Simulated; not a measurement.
# Sc3B2Br3: from a guess to a relaxed structure, part 2 of 3

Where does this trial cell of Sc3B2Br3 go when cell and atoms are let free?

DFT PBE, scalar-relativistic, plane waves, PAW. The steps go on from the part before.

## (3) Coarse relaxation

input.yaml reads:

```yaml
crystal:
  lattice:
    - [6.67732233, 0.0, 0.0]
    - [-3.33866117, 5.78273077, 0.0]
    - [0.0, 0.0, 4.62235052]
  atoms:
    - { symbol: Sc, position: [0.52137395, 0.47862605, 0.0] }
    - { symbol: Sc, position: [0.52137395, 0.0427479, 0.0] }
    - { symbol: Sc, position: [0.9572521, 0.47862605, 0.0] }
    - { symbol: B, position: [0.33333333, 0.66666667, 0.79253922] }
    - { symbol: B, position: [0.33333333, 0.66666667, 0.20746078] }
    - { symbol: Br, position: [0.80294288, 0.19705712, 0.5] }
    - { symbol: Br, position: [0.80294288, 0.60588575, 0.5] }
    - { symbol: Br, position: [0.39411425, 0.19705712, 0.5] }
basis:
  ecutwfc: 420
kpoints:
  mp_grid: { grid: [3, 3, 4] }
hamiltonian:
  xc: pbe
scf:
  occupations: { method: gaussian, width: 0.1 }
  lower_state_search: "off"
output:
  forces: true
  stress: true
  eigenvalues: true
relax:
  adjacent_minimum: "off"
  f_tol: 0.04
  max_steps: 70
  cell: { stress_tol: 0.4 }
```

Command:

```console
$ dft run input.yaml --threads 1 --pin off --max-ram 2560MiB --backend cpu --events-out ev --progress --plain --runs-dir out
```

The log of the run:

```text
Warning: RAYON_NUM_THREADS=1 ignored (pool sized by the plan → 1); use --threads N
Engine: dft, x86_64-unknown-linux-gnu
Pseudopotentials: kind: paw
Pseudopotential: Sc, paw, valence charge 11, recommended cutoff 420 eV (normal), Sc.paw
Pseudopotential: B, paw, valence charge 3, recommended cutoff 420 eV (normal), B.paw
Pseudopotential: Br, paw, valence charge 7, recommended cutoff 420 eV (normal), Br.paw
Functional definition: PBE
  parameter kappa = 0.804
  parameter beta = 0.06672455060314922
  exchange = pbe_x(kappa = kappa, mu = beta*pi^2/3)
  correlation = pbe_c(beta = beta)
Crystal: 8 atoms, lattice volume = 178.484 Å³
Basis set: ecut = 420 eV, 3543 PW (Γ), exchange–correlation on 90×90×64 points (8 copies of the dense FFT grid, shifted against one another)
Bands: 38, of which v1, the nominal top of the filled ones, is band 30 counted from 1 (29 counted from 0)
Symmetry: 12 space group operations
Space group: P-6m2 (ITA 187), of the structure as read, at distance tolerance 5.6e-5 Å
k-points: 9 of 36 (time reversal used)
Non-local potential: Sc, projectors of the file, l = 0: 3, l = 1: 2, l = 2: 3, l = 3: 1
Non-local potential: B, projectors of the file, l = 0: 2, l = 1: 2, l = 2: 1
Non-local potential: Br, projectors of the file, l = 0: 2, l = 1: 2, l = 2: 2
PAW form: soft (Blöchl's): semilocal exchange-correlation on the pseudo side does not see the compensation charge
PAW one-centre angular grid: Sc, 590 points (default); XC on 64 Gauss nodes
PAW one-centre angular grid: B, 110 points (default); XC on 64 Gauss nodes
PAW one-centre angular grid: Br, 110 points (default); XC on 64 Gauss nodes
Initial density: superposition of atomic densities (neutral atoms: chi_scale 0, normalization atom), corrected by the library's trained network
Initial wavefunctions: pseudopotential atomic-orbital guess
Functional: x = pbe(κ = 0.804, μ = 0.2195149727645171), c = pbe(β = 0.06672455060314922)
SCF iter   1: F=—  HF=-15067.046634 eV  |F-HF|=—  |Δ(HF+E_count)|=         —  Δρ=9.92e-3  dr2=5.11e-1  ethr=1.77e-3  ⟨swp⟩=7.0  Hψ=1538  notcnv=0
preconditioner: auto → LDOS  [metal: Δε(μ)=0.064 eV  Ē_g=6.322 eV  σ=0.100 eV  W_gap=0.32  n_scr=32 (ndim 8)  ℏωp=16.2 eV  f_vac=0.056  D(μ)=2.54/eV (n_scr^D=8)  β→1.0]
SCF iter   2: F=—  HF=-15067.088835 eV  |F-HF|=—  |Δ(HF+E_count)|=   4.22e-2  Δρ=1.10e-2  dr2=8.67e-1  ethr=8.52e-4  ⟨swp⟩=2.7  Hψ=618  notcnv=0  defer=14
SCF iter   3: F=—  HF=-15066.993567 eV  |F-HF|=—  |Δ(HF+E_count)|=   9.53e-2  Δρ=1.77e-3  dr2=1.06e-2  ethr=8.52e-4  ⟨swp⟩=2.1  Hψ=483  notcnv=0  defer=10
SCF iter   4: F=—  HF=-15066.994158 eV  |F-HF|=—  |Δ(HF+E_count)|=   5.91e-4  Δρ=5.75e-4  dr2=9.68e-4  ethr=1.77e-5  ⟨swp⟩=2.0  Hψ=522  notcnv=0  defer=7
SCF iter   5: F=—  HF=-15066.994074 eV  |F-HF|=—  |Δ(HF+E_count)|=   8.42e-5  Δρ=2.51e-4  dr2=2.03e-4  ethr=1.61e-6  ⟨swp⟩=2.0  Hψ=470  notcnv=0  defer=7
SCF iter   6: F=—  HF=-15066.994066 eV  |F-HF|=—  |Δ(HF+E_count)|=   8.09e-6  Δρ=8.96e-5  dr2=2.52e-5  ethr=3.38e-7  ⟨swp⟩=2.0  Hψ=454  notcnv=0  defer=7
SCF iter   7: F=—  HF=-15066.993995 eV  |F-HF|=—  |Δ(HF+E_count)|=   7.02e-5  Δρ=1.81e-5  dr2=5.57e-7  ethr=4.20e-8  ⟨swp⟩=2.0  Hψ=472  notcnv=0  defer=7
SCF iter   8: F=-15066.993996 eV  HF=-15066.993996 eV  |F-HF|=8.65e-9  |Δ(HF+E_count)|=   3.96e-7  Δρ=2.61e-6  dr2=8.30e-9  ethr=1.67e-10  ⟨swp⟩=10.1  Hψ=1537  notcnv=0
SCF 1 converged in 8 iterations: F = -15066.993996 eV  dr2 = 8.30e-9
relax step   1: F+E_penalty+E_count = -15066.99399582 eV  Δ(F+E_penalty+E_count) = +0.000e0 eV  max|allowed force component| = 5.110e0 eV/Å  Δτ_max = 0.0000 Å  P = +5.462 GPa  Ω = 178.484 Å³  (8 SCF iters, dr2 threshold 1.00e-7 eV, accepted)
Crystal: 8 atoms, lattice volume = 182.104 Å³
Initial density: handed on by an earlier stage of this run
Initial wavefunctions: those handed on with the density
iter 1 solved again at ethr=1.41e-3 eV; its pass at ethr=3.10e-3 eV (dr2=8.47e-1 eV) is discarded
SCF iter   1: F=—  HF=-15070.277372 eV  |F-HF|=—  |Δ(HF+E_count)|=         —  Δρ=1.24e-2  dr2=8.56e-1  ethr=1.41e-3  ⟨swp⟩=1.1  Hψ=2082  notcnv=0
preconditioner: auto → LDOS  [metal: Δε(μ)=0.029 eV  Ē_g=6.453 eV  σ=0.100 eV  W_gap=0.16  n_scr=32 (ndim 8)  ℏωp=16.0 eV  f_vac=0.041  D(μ)=4.37/eV (n_scr^D=26)  β→1.0]
SCF iter   2: F=—  HF=-15070.226079 eV  |F-HF|=—  |Δ(HF+E_count)|=   5.13e-2  Δρ=9.99e-3  dr2=4.26e-1  ethr=1.41e-3  ⟨swp⟩=2.0  Hψ=576  notcnv=0
SCF iter   3: F=—  HF=-15070.099354 eV  |F-HF|=—  |Δ(HF+E_count)|=   1.27e-1  Δρ=1.73e-3  dr2=2.10e-2  ethr=7.10e-4  ⟨swp⟩=2.0  Hψ=589  notcnv=0  defer=7
SCF iter   4: F=—  HF=-15070.095740 eV  |F-HF|=—  |Δ(HF+E_count)|=   3.61e-3  Δρ=6.05e-4  dr2=5.37e-4  ethr=3.51e-5  ⟨swp⟩=2.1  Hψ=483  notcnv=0  defer=7
SCF iter   5: F=—  HF=-15070.095913 eV  |F-HF|=—  |Δ(HF+E_count)|=   1.73e-4  Δρ=1.97e-4  dr2=7.18e-5  ethr=8.96e-7  ⟨swp⟩=2.0  Hψ=568  notcnv=0  defer=7
SCF iter   6: F=—  HF=-15070.095916 eV  |F-HF|=—  |Δ(HF+E_count)|=   3.27e-6  Δρ=6.10e-5  dr2=9.22e-6  ethr=1.20e-7  ⟨swp⟩=2.0  Hψ=573  notcnv=0  defer=7
SCF iter   7: F=-15070.095919 eV  HF=-15070.095918 eV  |F-HF|=1.17e-7  |Δ(HF+E_count)|=   2.67e-6  Δρ=1.29e-5  dr2=2.17e-7  ethr=1.33e-9  ⟨swp⟩=7.9  Hψ=1532  notcnv=0
SCF 2 converged in 7 iterations: F = -15070.095919 eV  dr2 = 2.17e-7
relax step   2: F+E_penalty+E_count = -15070.09591860 eV  Δ(F+E_penalty+E_count) = -3.102e0 eV  max|allowed force component| = 1.456e0 eV/Å  Δτ_max = 0.1950 Å  P = +0.126 GPa  Ω = 182.104 Å³  energy of the carried Pulay correction = -7.875e-4 eV  (7 SCF iters, dr2 threshold 8.00e-7 eV, accepted)
Crystal: 8 atoms, lattice volume = 181.322 Å³
Basis set: ecut = 420 eV, 3585 PW (Γ), exchange–correlation on 90×90×64 points (8 copies of the dense FFT grid, shifted against one another)
iter 1 solved again at ethr=8.91e-4 eV; its pass at ethr=3.10e-3 eV (dr2=5.35e-1 eV) is discarded
SCF iter   1: F=—  HF=-15071.617709 eV  |F-HF|=—  |Δ(HF+E_count)|=         —  Δρ=1.04e-2  dr2=5.36e-1  ethr=8.91e-4  ⟨swp⟩=1.1  Hψ=2064  notcnv=0
preconditioner: auto → LDOS  [metal: Δε(μ)=0.075 eV  Ē_g=5.240 eV  σ=0.100 eV  W_gap=0.39  n_scr=32 (ndim 8)  ℏωp=15.1 eV  f_vac=0.041  D(μ)=4.06/eV (n_scr^D=26)  β→1.0]
SCF iter   2: F=—  HF=-15071.560392 eV  |F-HF|=—  |Δ(HF+E_count)|=   5.73e-2  Δρ=7.07e-3  dr2=2.03e-1  ethr=8.91e-4  ⟨swp⟩=2.3  Hψ=558  notcnv=0
SCF iter   3: F=—  HF=-15071.518399 eV  |F-HF|=—  |Δ(HF+E_count)|=   4.20e-2  Δρ=1.18e-3  dr2=3.90e-3  ethr=3.39e-4  ⟨swp⟩=2.0  Hψ=590  notcnv=0  defer=4
SCF iter   4: F=—  HF=-15071.517808 eV  |F-HF|=—  |Δ(HF+E_count)|=   5.91e-4  Δρ=3.77e-4  dr2=2.92e-4  ethr=6.50e-6  ⟨swp⟩=2.2  Hψ=492  notcnv=0  defer=4
SCF iter   5: F=—  HF=-15071.517887 eV  |F-HF|=—  |Δ(HF+E_count)|=   7.87e-5  Δρ=1.36e-4  dr2=3.83e-5  ethr=4.86e-7  ⟨swp⟩=2.2  Hψ=457  notcnv=0  defer=4
SCF iter   6: F=—  HF=-15071.517896 eV  |F-HF|=—  |Δ(HF+E_count)|=   8.63e-6  Δρ=3.96e-5  dr2=4.87e-6  ethr=6.38e-8  ⟨swp⟩=2.0  Hψ=565  notcnv=0  defer=4
SCF iter   7: F=-15071.517897 eV  HF=-15071.517897 eV  |F-HF|=6.72e-8  |Δ(HF+E_count)|=   1.45e-6  Δρ=1.03e-5  dr2=1.74e-7  ethr=1.33e-9  ⟨swp⟩=10.6  Hψ=1617  notcnv=0
SCF 3 converged in 7 iterations: F = -15071.517897 eV  dr2 = 1.74e-7
relax step   3: F+E_penalty+E_count = -15071.51789715 eV  Δ(F+E_penalty+E_count) = -1.422e0 eV  max|allowed force component| = 7.734e-1 eV/Å  Δτ_max = 0.0505 Å  P = -0.149 GPa  Ω = 181.322 Å³  energy of the carried Pulay correction = -6.188e-4 eV  (7 SCF iters, dr2 threshold 8.00e-7 eV, accepted)
[... from here on, the SCF cycles and remarks between the steps are left out ...]
relax step   4: F+E_penalty+E_count = -15072.46450922 eV  Δ(F+E_penalty+E_count) = -9.466e-1 eV  max|allowed force component| = 1.354e0 eV/Å  Δτ_max = 0.0438 Å  P = -0.342 GPa  Ω = 177.216 Å³  energy of the carried Pulay correction = +2.796e-4 eV  (6 SCF iters, dr2 threshold 8.00e-7 eV, accepted)
relax step   5: F+E_penalty+E_count = -15073.46293602 eV  Δ(F+E_penalty+E_count) = -9.984e-1 eV  max|allowed force component| = 1.098e0 eV/Å  Δτ_max = 0.1073 Å  P = -0.710 GPa  Ω = 171.937 Å³  energy of the carried Pulay correction = +1.465e-3 eV  (8 SCF iters, dr2 threshold 8.00e-7 eV, accepted)
relax step   6: F+E_penalty+E_count = -15074.21329890 eV  Δ(F+E_penalty+E_count) = -7.504e-1 eV  max|allowed force component| = 5.889e-1 eV/Å  Δτ_max = 0.0999 Å  P = +0.460 GPa  Ω = 165.956 Å³  energy of the carried Pulay correction = +2.853e-3 eV  (8 SCF iters, dr2 threshold 8.00e-7 eV, accepted)
relax step   7: F+E_penalty+E_count = -15074.80579040 eV  Δ(F+E_penalty+E_count) = -5.925e-1 eV  max|allowed force component| = 5.760e-1 eV/Å  Δτ_max = 0.0744 Å  P = -1.687 GPa  Ω = 169.451 Å³  energy of the carried Pulay correction = +2.036e-3 eV  (7 SCF iters, dr2 threshold 8.00e-7 eV, accepted)
relax step   8: F+E_penalty+E_count = -15074.72646794 eV  Δ(F+E_penalty+E_count) = +7.932e-2 eV  max|allowed force component| = 7.818e-1 eV/Å  Δτ_max = 0.0466 Å  P = +1.749 GPa  Ω = 166.470 Å³  energy of the carried Pulay correction = +2.732e-3 eV  (8 SCF iters, dr2 threshold 8.00e-7 eV, rejected (line search))
relax step   9: F+E_penalty+E_count = -15074.95651049 eV  Δ(F+E_penalty+E_count) = -1.507e-1 eV  max|allowed force component| = 2.467e-1 eV/Å  Δτ_max = 0.0593 Å  P = -0.848 GPa  Ω = 168.359 Å³  energy of the carried Pulay correction = +2.290e-3 eV  (9 SCF iters, accepted)
relax step  10: F+E_penalty+E_count = -15074.94710767 eV  Δ(F+E_penalty+E_count) = +9.403e-3 eV  max|allowed force component| = 6.688e-1 eV/Å  Δτ_max = 0.0461 Å  P = +1.009 GPa  Ω = 162.389 Å³  energy of the carried Pulay correction = +3.704e-3 eV  (7 SCF iters, dr2 threshold 8.00e-7 eV, rejected (line search))
relax step  11: F+E_penalty+E_count = -15074.96494454 eV  Δ(F+E_penalty+E_count) = -8.434e-3 eV  max|allowed force component| = 6.105e-2 eV/Å  Δτ_max = 0.0195 Å  P = -0.017 GPa  Ω = 165.693 Å³  energy of the carried Pulay correction = +2.915e-3 eV  (9 SCF iters, accepted)
relax step  12: F+E_penalty+E_count = -15074.96508662 eV  Δ(F+E_penalty+E_count) = -1.421e-4 eV  max|allowed force component| = 3.924e-3 eV/Å  Δτ_max = 0.0038 Å  P = -0.009 GPa  Ω = 165.779 Å³  energy of the carried Pulay correction = +2.895e-3 eV  (5 SCF iters, dr2 threshold 2.33e-7 eV, accepted)
Basis set: ecut = 420 eV, 3281 PW (Γ), exchange–correlation on 108×108×48 points (8 copies of the dense FFT grid, shifted against one another)
Initial wavefunctions: pseudopotential atomic-orbital guess (no wavefunctions were taken with the density)
iter 1 solved again at ethr=8.04e-7 eV; its pass at ethr=3.10e-3 eV (dr2=4.82e-4 eV) is discarded
SCF iter   1: F=—  HF=-15074.986019 eV  |F-HF|=—  |Δ(HF+E_count)|=         —  Δρ=3.62e-4  dr2=3.76e-5  ethr=8.04e-7  ⟨swp⟩=3.6  Hψ=2425  notcnv=0
preconditioner: auto → LDOS  [insulator: Δε(μ)=0.146 eV  Ē_g=6.072 eV  σ=0.100 eV  W_gap=0.68  n_scr=32 (ndim 8)  ℏωp=15.8 eV  f_vac=0.021  D(μ)=2.83/eV (n_scr^D=12)  ε∞_Penn≈7.8  β→1.0]
SCF iter   2: F=—  HF=-15074.986266 eV  |F-HF|=—  |Δ(HF+E_count)|=   2.46e-4  Δρ=8.44e-5  dr2=3.97e-5  ethr=6.26e-8  ⟨swp⟩=3.0  Hψ=706  notcnv=0
SCF iter   3: F=—  HF=-15074.986252 eV  |F-HF|=—  |Δ(HF+E_count)|=   1.31e-5  Δρ=4.01e-5  dr2=7.38e-6  ethr=6.26e-8  ⟨swp⟩=2.0  Hψ=479  notcnv=0
SCF iter   4: F=—  HF=-15074.986252 eV  |F-HF|=—  |Δ(HF+E_count)|=   6.95e-7  Δρ=1.13e-5  dr2=4.11e-7  ethr=1.23e-8  ⟨swp⟩=2.0  Hψ=468  notcnv=0
SCF iter   5: F=—  HF=-15074.986248 eV  |F-HF|=—  |Δ(HF+E_count)|=   4.13e-6  Δρ=2.10e-6  dr2=1.58e-8  ethr=6.86e-10  ⟨swp⟩=2.0  Hψ=473  notcnv=0
SCF iter   6: F=-15074.986248 eV  HF=-15074.986248 eV  |F-HF|=4.27e-10  |Δ(HF+E_count)|=   1.75e-9  Δρ=6.43e-7  dr2=1.04e-9  ethr=8.53e-12  ⟨swp⟩=7.0  Hψ=1424  notcnv=0
SCF 13 converged in 6 iterations: F = -15074.986248 eV  dr2 = 1.04e-9
relax step  13: F+E_penalty+E_count = -15074.98624764 eV  Δ(F+E_penalty+E_count) = -2.116e-2 eV  max|allowed force component| = 3.562e-3 eV/Å  Δτ_max = 0.0000 Å  P = +0.166 GPa  Ω = 165.779 Å³  stress off target by 2.58e-1 GPa  SCF on the basis re-selected at this cell (its energy is not comparable with the rows above)  (6 SCF iters)
basis re-selected at this cell: Δ(F+E_penalty+E_count) = -2.116e-2 eV, ΔP = +0.175 GPa vs the last step (what re-selecting the basis moved, of the pressure what is left beyond the Pulay correction that the steps carried, after the strain that the cell walked since its last selection, with what the two solves' SCF thresholds leave and, on support functions, any second-order correction that the steps lacked; it is no measure of the basis error at this ecutwfc). The dense FFT grid was sized anew with the basis: this SCF ran on 54×54×24 points, the steps before it on 45×45×32, so part of this shift can come from that change (see relax.cell in the input reference). This SCF's stress stands 2.58e-1 GPa from its target on what of the cell is left free (relax.cell.stress_tol is 4.00e-1 GPa) and its largest allowed force component is 3.56e-3 eV/Å (relax.f_tol is 4.00e-2 eV/Å): within both
SCF converged after 6 iterations
Free energy (F): -15074.986248 eV
Harris-Foulkes:  -15074.986248 eV  (|F-HF|=4.27e-10)
Internal energy: -15074.972116 eV  (E = F + TS)
E sigma→0 (E₀):  -15074.979182 eV
Entropy (-TS):   -0.014132 eV (-1.766 meV/atom)
Fermi energy:    8.889454 eV
--- Per-component energies (eV) ---
  E_band       = -542.985581
  E_kinetic    = 1285.316664
  E_local      = -3786.948427  (includes V_loc(G=0)·N_el)
  E_nonlocal   = 485.800703
  E_hartree    = 1320.348159
  E_xc         = -1172.653816
  E_vxc        = -777.195185  (∫ρ·V_xc dr)
  E_paw        = -9765.136842  (= ΣΔE_a)
  E_vpaw       = -390.657104  (= ΣTr[D̂ρ^β])
  E_aug_tail   = 0.000024  (compensation charges beyond the density's cutoff)
  E_ewald      = -3441.698581
  E_smearing   = -0.014132  (= −TS)
  E_closure    = 0.000000  (closes the sum)
  Σ components = -15074.986248   (vs F -15074.986248, Δ=0.00e0)
--- Forces (eV/Å), atoms counted from 1 ---
  atom   1  Sc     0.00303755    -0.00175373     0.00000000
  atom   2  Sc    -0.00000000     0.00350746     0.00000000
  atom   3  Sc    -0.00303755    -0.00175373     0.00000000
  atom   4  B      0.00000000     0.00000000     0.00356167
  atom   5  B     -0.00000000     0.00000000    -0.00356167
  atom   6  Br    -0.00262922     0.00151798     0.00000000
  atom   7  Br     0.00000000    -0.00303596     0.00000000
  atom   8  Br     0.00262922     0.00151798     0.00000000
  max |Σ_I F_I| component: 1.32e-16 eV/Å
--- Stress (GPa, compression-positive) ---
        0.257700       0.000000      -0.000000
       -0.000000       0.257700       0.000000
       -0.000000       0.000000      -0.018148
  P = ⅓ Tr σ = 0.1658 GPa (1.658 kbar)
--- Band table (eV; the first three rows and the last of 9) ---
  k-point 0: bands = ["-41.3676", "-41.3609", "-41.3609", "-20.2504", "-20.2504", "-20.1980", "-19.9684", "-19.8977", "-19.8885", "-19.8885", "-19.8814", "-19.8814", "-9.1240", "-8.7454", "-8.7454", "-1.0474", "1.6711", "1.7180", "1.7180", "3.5007", "3.8921", "3.8921", "4.7655", "4.7655", "4.8973", "4.9266", "5.6055", "5.6055", "8.1438", "8.1438", "8.3138", "8.6872", "9.8695", "9.9615", "10.2797", "10.5032", "10.5032", "10.6836"]
  k-point 1: bands = ["-41.3583", "-41.3518", "-41.3518", "-20.2288", "-20.2288", "-20.1839", "-20.0124", "-19.9941", "-19.9941", "-19.9510", "-19.8702", "-19.8702", "-8.7922", "-8.5183", "-8.5183", "-0.5123", "2.0299", "2.2058", "2.2058", "2.5869", "2.9838", "2.9838", "3.3272", "3.4350", "4.0692", "4.0692", "6.1211", "6.1211", "8.7956", "8.9971", "8.9971", "9.6353", "9.6353", "9.7314", "10.0166", "10.2987", "10.2987", "10.6659"]
  k-point 2: bands = ["-41.3489", "-41.3426", "-41.3426", "-20.2071", "-20.2071", "-20.1698", "-20.1226", "-20.0976", "-20.0976", "-19.9356", "-19.8590", "-19.8590", "-8.4134", "-8.2652", "-8.2652", "0.5890", "1.2785", "1.3148", "1.6129", "1.6129", "2.5304", "2.8477", "2.8477", "3.1546", "4.2504", "4.2504", "7.4441", "7.4441", "7.7293", "7.7293", "8.7176", "9.6403", "9.6403", "10.1892", "10.4842", "10.4842", "10.5759", "10.5759"]
  k-point 8: bands = ["-41.3479", "-41.3435", "-41.3426", "-20.2062", "-20.2017", "-20.1748", "-20.1199", "-20.1003", "-20.0977", "-19.9155", "-19.8799", "-19.8600", "-8.4214", "-8.2633", "-8.2603", "0.8203", "1.2352", "1.2468", "1.3594", "1.6284", "2.6211", "3.1233", "3.1893", "3.3495", "3.3906", "4.1989", "7.3463", "7.3775", "7.5864", "7.6009", "9.1122", "9.3360", "9.3508", "10.1724", "10.4185", "10.4461", "10.5664", "11.0108"]
--- Relaxed structure (12 steps of the walk, 10 accepted, 1 SCFs on fresh bases) ---
  F+E_penalty+E_count = -15074.98624764 eV   max|allowed force component| = 3.562e-3 eV/Å   (the final SCF, on the basis selected at the relaxed cell)
  cell:  # Å, volume = 165.7790 Å³
    - [7.613899086515626, 3.29165386459309e-9, 1.796125151955802e-17]
    - [-3.8069495461084686, 6.593830029127836, -8.980625766503729e-18]
    - [1.2433606792801102e-17, 1.0277417232484799e-33, 3.302057046221622]
  atoms:
    - { symbol: Sc, position: [0.5106440483212757, 0.48935595167872437, 7.116826504439582e-19] }
    - { symbol: Sc, position: [0.5106440483212759, 0.021288096642551435, 2.8146775117130047e-19] }
    - { symbol: Sc, position: [0.9787119033574485, 0.48935595167872425, -1.4874714745706512e-19] }
    - { symbol: B, position: [0.33333333333333337, 0.6666666666666666, 0.7501881941203558] }
    - { symbol: B, position: [0.33333333333333337, 0.6666666666666666, 0.24981180587964452] }
    - { symbol: Br, position: [0.841144017674386, 0.15885598232561393, 0.5] }
    - { symbol: Br, position: [0.8411440176743861, 0.6822880353487721, 0.5] }
    - { symbol: Br, position: [0.3177119646512279, 0.15885598232561388, 0.5] }
```

Wall time 44 s (1 thread of INTEL XEON PLATINUM 8581C at 2.30GHz (Emerald Rapids), shared host); peak memory 0.45 GiB.

Step by step:

```
step  energy from step 1 (eV/cell)  largest force component (eV/Å)  pressure (GPa)  volume (Å³)
   1                        0.0000                          5.1098            5.46       178.48
   2                       -3.1019                          1.4559            0.13       182.10
   3                       -4.5239                          0.7734           -0.15       181.32
   4                       -5.4705                          1.3536           -0.34       177.22
   5                       -6.4689                          1.0979           -0.71       171.94
   6                       -7.2193                          0.5889            0.46       165.96
   7                       -7.8118                          0.5760           -1.69       169.45
   8                       -7.7325                          0.7818            1.75       166.47
   9                       -7.9625                          0.2467           -0.85       168.36
  10                       -7.9531                          0.6688            1.01       162.39
  11                       -7.9709                          0.0611           -0.02       165.69
  12                       -7.9711                          0.0039           -0.01       165.78
  13                       -7.9923                          0.0036            0.17       165.78
```

Step 1 is the start. Step 13 repeats the geometry before it on a plane-wave basis chosen anew for that cell, so its energy need not be comparable with the rows above. Steps 8, 10 were tried and not accepted.

|  | before | after | change |
| --- | --- | --- | --- |
| a (Å) | 6.677 | 7.614 | +14.0 % |
| b (Å) | 6.677 | 7.614 | +14.0 % |
| c (Å) | 4.622 | 3.302 | -28.6 % |
| volume (Å³/atom) | 22.31 | 20.72 | -7.1 % |
| shortest distance (Å) | 1.918 | 1.650 | -14.0 % |
| space group (0.01 Å) | P-6m2 | P-6m2 | same |

Forces and stress were held to the start's 12 operations: a distortion of lower symmetry was not tested.

## (4) Another rough relaxation

The end of the coarse run is made exact in the group found at a tolerance of 0.06 Å and reduced to its primitive cell.

input.yaml reads:

```yaml
crystal:
  lattice:
    - [7.6138990865, 0.0, 0.0]
    - [-3.8069495433, 6.5938300308, 0.0]
    - [0.0, 0.0, 3.3020570462]
  atoms:
    - { symbol: Sc, position: [0.5106440483, 0.4893559517, 0.0] }
    - { symbol: Sc, position: [0.5106440483, 0.0212880966, 0.0] }
    - { symbol: Sc, position: [0.9787119034, 0.4893559517, 0.0] }
    - { symbol: B, position: [0.3333333333, 0.6666666667, 0.7501881941] }
    - { symbol: B, position: [0.3333333333, 0.6666666667, 0.2498118059] }
    - { symbol: Br, position: [0.8411440177, 0.1588559823, 0.5] }
    - { symbol: Br, position: [0.8411440177, 0.6822880353, 0.5] }
    - { symbol: Br, position: [0.3177119647, 0.1588559823, 0.5] }
basis:
  ecutwfc: 420
kpoints:
  mp_grid: { grid: [3, 3, 6] }
hamiltonian:
  xc: pbe
scf:
  occupations: { method: gaussian, width: 0.1 }
  lower_state_search: "off"
output:
  forces: true
  stress: true
  eigenvalues: true
relax:
  adjacent_minimum: "off"
  f_tol: 0.04
  max_steps: 70
  cell: { stress_tol: 0.4 }
```

Command:

```console
$ dft run input.yaml --threads 1 --pin off --max-ram 2560MiB --backend cpu --events-out ev --progress --plain --runs-dir out
```

The log of the run, cut to the lines that bear on the results:

```text
[...]
relax step   6: F+E_penalty+E_count = -15074.87529616 eV  Δ(F+E_penalty+E_count) = -1.077e-3 eV  max|allowed force component| = 5.367e-3 eV/Å  Δτ_max = 0.0000 Å  P = -0.001 GPa  Ω = 169.373 Å³  stress off target by 6.87e-3 GPa  SCF on the basis re-selected at this cell (its energy is not [...]
SCF converged after 3 iterations
Free energy (F): -15074.875296 eV
[...]
E sigma→0 (E₀):  -15074.864174 eV
[...]
    - { symbol: B, position: [0.33333333333333337, 0.6666666666666666, 0.7497581756896029] }
    - { symbol: B, position: [0.33333333333333337, 0.6666666666666666, 0.25024182431039677] }
    - { symbol: Br, position: [0.8359564438210435, 0.16404355617895633, 0.4999999999999999] }
    - { symbol: Br, position: [0.8359564438210436, 0.6719128876420871, 0.4999999999999999] }
    - { symbol: Br, position: [0.3280871123579126, 0.16404355617895633, 0.4999999999999999] }
```

Run time: 24 s. Hardware: 1 thread of INTEL XEON PLATINUM 8581C at 2.30GHz (Emerald Rapids), shared host; peak memory 0.45 GiB.

(Continued in part 3 of 3.)
